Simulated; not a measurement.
# TiO2, Ti24HO48 defect cell: relaxing cell and atoms, single point, relaxing the atoms and nudged elastic band, part 2 of 4

Aim: for TiO2, Ti24HO48 defect cell, 5 runs in a chain (relaxing cell and atoms, single point, relaxing the atoms and nudged elastic band).

DFT PBEsol, scalar-relativistic, plane waves, PAW. Earlier steps stand in the parts before.

## (3) Single point

It takes the final geometry of step 2: a supercell is built.

Input file input.yaml:

```yaml
crystal:
  lattice:
    - [9.1824009548, 0.0, 0.0]
    - [0.0, 9.1824009548, 0.0]
    - [0.0, 0.0, 8.8170718953]
  atoms:
    - { symbol: Ti, position: [0.0, 0.0, 0.0] }
    - { symbol: Ti, position: [0.0, 0.0, 0.3333333333] }
    - { symbol: Ti, position: [0.0, 0.0, 0.6666666667] }
    - { symbol: Ti, position: [0.0, 0.5, 0.0] }
    - { symbol: Ti, position: [0.0, 0.5, 0.3333333333] }
    - { symbol: Ti, position: [0.0, 0.5, 0.6666666667] }
    - { symbol: Ti, position: [0.5, 0.0, 0.0] }
    - { symbol: Ti, position: [0.5, 0.0, 0.3333333333] }
    - { symbol: Ti, position: [0.5, 0.0, 0.6666666667] }
    - { symbol: Ti, position: [0.5, 0.5, 0.0] }
    - { symbol: Ti, position: [0.5, 0.5, 0.3333333333] }
    - { symbol: Ti, position: [0.5, 0.5, 0.6666666667] }
    - { symbol: Ti, position: [0.25, 0.25, 0.1666666667] }
    - { symbol: Ti, position: [0.25, 0.25, 0.5] }
    - { symbol: Ti, position: [0.25, 0.25, 0.8333333333] }
    - { symbol: Ti, position: [0.25, 0.75, 0.1666666667] }
    - { symbol: Ti, position: [0.25, 0.75, 0.5] }
    - { symbol: Ti, position: [0.25, 0.75, 0.8333333333] }
    - { symbol: Ti, position: [0.75, 0.25, 0.1666666667] }
    - { symbol: Ti, position: [0.75, 0.25, 0.5] }
    - { symbol: Ti, position: [0.75, 0.25, 0.8333333333] }
    - { symbol: Ti, position: [0.75, 0.75, 0.1666666667] }
    - { symbol: Ti, position: [0.75, 0.75, 0.5] }
    - { symbol: Ti, position: [0.75, 0.75, 0.8333333333] }
    - { symbol: O, position: [0.1522192895, 0.1522192895, 0.0] }
    - { symbol: O, position: [0.1522192895, 0.1522192895, 0.3333333333] }
    - { symbol: O, position: [0.1522192895, 0.1522192895, 0.6666666667] }
    - { symbol: O, position: [0.1522192895, 0.6522192895, 0.0] }
    - { symbol: O, position: [0.1522192895, 0.6522192895, 0.3333333333] }
    - { symbol: O, position: [0.1522192895, 0.6522192895, 0.6666666667] }
    - { symbol: O, position: [0.6522192895, 0.1522192895, 0.0] }
    - { symbol: O, position: [0.6522192895, 0.1522192895, 0.3333333333] }
    - { symbol: O, position: [0.6522192895, 0.1522192895, 0.6666666667] }
    - { symbol: O, position: [0.6522192895, 0.6522192895, 0.0] }
    - { symbol: O, position: [0.6522192895, 0.6522192895, 0.3333333333] }
    - { symbol: O, position: [0.6522192895, 0.6522192895, 0.6666666667] }
    - { symbol: O, position: [0.0977807105, 0.4022192895, 0.1666666667] }
    - { symbol: O, position: [0.0977807105, 0.4022192895, 0.5] }
    - { symbol: O, position: [0.0977807105, 0.4022192895, 0.8333333333] }
    - { symbol: O, position: [0.0977807105, 0.9022192895, 0.1666666667] }
    - { symbol: O, position: [0.0977807105, 0.9022192895, 0.5] }
    - { symbol: O, position: [0.0977807105, 0.9022192895, 0.8333333333] }
    - { symbol: O, position: [0.5977807105, 0.4022192895, 0.1666666667] }
    - { symbol: O, position: [0.5977807105, 0.4022192895, 0.5] }
    - { symbol: O, position: [0.5977807105, 0.4022192895, 0.8333333333] }
    - { symbol: O, position: [0.5977807105, 0.9022192895, 0.1666666667] }
    - { symbol: O, position: [0.5977807105, 0.9022192895, 0.5] }
    - { symbol: O, position: [0.5977807105, 0.9022192895, 0.8333333333] }
    - { symbol: O, position: [0.3477807105, 0.3477807105, 0.0] }
    - { symbol: O, position: [0.3477807105, 0.3477807105, 0.3333333333] }
    - { symbol: O, position: [0.3477807105, 0.3477807105, 0.6666666667] }
    - { symbol: O, position: [0.3477807105, 0.8477807105, 0.0] }
    - { symbol: O, position: [0.3477807105, 0.8477807105, 0.3333333333] }
    - { symbol: O, position: [0.3477807105, 0.8477807105, 0.6666666667] }
    - { symbol: O, position: [0.8477807105, 0.3477807105, 0.0] }
    - { symbol: O, position: [0.8477807105, 0.3477807105, 0.3333333333] }
    - { symbol: O, position: [0.8477807105, 0.3477807105, 0.6666666667] }
    - { symbol: O, position: [0.8477807105, 0.8477807105, 0.0] }
    - { symbol: O, position: [0.8477807105, 0.8477807105, 0.3333333333] }
    - { symbol: O, position: [0.8477807105, 0.8477807105, 0.6666666667] }
    - { symbol: O, position: [0.4022192895, 0.0977807105, 0.1666666667] }
    - { symbol: O, position: [0.4022192895, 0.0977807105, 0.5] }
    - { symbol: O, position: [0.4022192895, 0.0977807105, 0.8333333333] }
    - { symbol: O, position: [0.4022192895, 0.5977807105, 0.1666666667] }
    - { symbol: O, position: [0.4022192895, 0.5977807105, 0.5] }
    - { symbol: O, position: [0.4022192895, 0.5977807105, 0.8333333333] }
    - { symbol: O, position: [0.9022192895, 0.0977807105, 0.1666666667] }
    - { symbol: O, position: [0.9022192895, 0.0977807105, 0.5] }
    - { symbol: O, position: [0.9022192895, 0.0977807105, 0.8333333333] }
    - { symbol: O, position: [0.9022192895, 0.5977807105, 0.1666666667] }
    - { symbol: O, position: [0.9022192895, 0.5977807105, 0.5] }
    - { symbol: O, position: [0.9022192895, 0.5977807105, 0.8333333333] }
scf:
  occupations: { method: gaussian, width: 0.02 }
output:
  forces: true
  stress: true
  eigenvalues: true
hamiltonian:
  xc: pbesol
kpoints:
  mp_grid: { grid: [1, 1, 1] }
```

Command:

```sh
$ dft run input.yaml --threads 4 --pin off --max-ram 14336MiB --backend cpu --events-out ev --progress --plain --runs-dir out
```

Log (excerpt; [...] marks lines left out):

```text
[...]
SCF converged after 8 iterations
Free energy (F): -86394.179302 eV
[...]
E sigma→0 (E₀):  -86394.179302 eV
Fermi energy:    10.048665 eV
[...]
--- Forces (eV/Å), atoms counted from 1 ---
  atom   1  Ti    -0.00000000     0.00000000     0.00000000
  atom   2  Ti    -0.00000000     0.00000000    -0.00000000
  atom   3  Ti    -0.00000000     0.00000000    -0.00000000
  atom   4  Ti    -0.00000000     0.00000000     0.00000000
  atom   5  Ti    -0.00000000     0.00000000     0.00000000
  atom   6  Ti    -0.00000000     0.00000000     0.00000000
  atom   7  Ti    -0.00000000     0.00000000     0.00000000
  atom   8  Ti    -0.00000000     0.00000000    -0.00000000
[...]
--- Stress (GPa, compression-positive) ---
       -0.030370       0.000000       0.000000
        0.000000      -0.030370      -0.000000
        0.000000       0.000000       0.800884
  P = ⅓ Tr σ = 0.2467 GPa (2.467 kbar)
--- Band table (eV) ---
[...]
```

Run time: 5.7 s. Hardware: 4 threads of Intel Xeon Platinum 8259CL at 2.50GHz (Skylake/Cascade Lake), shared host; peak memory 1.1 GiB.

## (4) Relaxing the atoms: Ti24HO48 defect cell, charge +1

It takes the final geometry of step 3: H added.

input.yaml, as its differences from that of step 3:

```diff
@@ -78,2 +78,4 @@
     - { symbol: O, position: [0.9022192895, 0.5977807105, 0.8333333333] }
+    - { symbol: H, position: [0.2279334675, 0.0770265325, 0.0] }
+total_charge: 1
 scf:
@@ -82,3 +84,3 @@
   forces: true
-  stress: true
+  stress: false
   eigenvalues: true
@@ -88 +90,4 @@
   mp_grid: { grid: [1, 1, 1] }
+relax:
+  f_tol: 0.02
+  adjacent_minimum: "off"
```

Command:

```sh
$ dft run input.yaml --threads 4 --pin off --max-ram 14336MiB --backend cpu --events-out ev --progress --plain --runs-dir out
```

Log (excerpt; [...] marks lines left out):

```text
Warning: RAYON_NUM_THREADS=4 ignored (pool sized by the plan → 4); use --threads N
[...]
Pseudopotentials: kind: paw
Pseudopotential: Ti, paw, valence charge 12, recommended cutoff 420 eV (normal), Ti.paw
Pseudopotential: O, paw, valence charge 6, recommended cutoff 420 eV (normal), O.paw
Pseudopotential: H, paw, valence charge 1, recommended cutoff 420 eV (normal), H.paw
Functional definition: PBEsol
[...]
Crystal: 73 atoms, lattice volume = 743.425 Å³
[...]
    - { symbol: O, position: [0.9036957733303626, 0.09624876389617143, 0.5] }
    - { symbol: O, position: [0.9031214423090461, 0.09875280209626214, 0.8327944379256377] }
    - { symbol: O, position: [0.9011929592583692, 0.5969225181363814, 0.16687457922928334] }
    - { symbol: O, position: [0.9021891939759679, 0.5974567963066286, 0.5] }
    - { symbol: O, position: [0.9011929592583692, 0.5969225181363814, 0.8331254207707166] }
    - { symbol: H, position: [0.23278920209219076, 0.05089793606057294, 0.0] }
```

Wall time 2.2 min (4 threads of Intel Xeon Platinum 8259CL at 2.50GHz (Skylake/Cascade Lake), shared host); peak memory 1.2 GiB.

The steps of the relaxation:

```
step  energy from step 1 (eV/cell)  largest force component (eV/Å)
   1                        0.0000                          3.4291
   2                       -0.9365                          1.3243
   3                       -1.1606                          0.4545
   4                       -1.0996                          0.7046
   5                       -1.2546                          0.1850
   6                       -1.3133                          0.8159
   7                       -1.3228                          0.7847
   8                       -1.3969                          0.1256
   9                       -1.3942                          0.3043
  10                       -1.4127                          0.1104
  11                       -1.4124                          0.2542
  12                       -1.4183                          0.0788
  13                       -1.4134                          0.1799
  14                       -1.4220                          0.0200
  15                       -1.4226                          0.0483
  16                       -1.4233                          0.0967
  17                       -1.4241                          0.0518
  18                       -1.4242                          0.0483
  19                       -1.4245                          0.0301
  20                       -1.4248                          0.0094
```

Step 1 is the start. Steps 4, 9, 11, 13 were tried and not accepted.

(Part 2 of 4 ends here.)
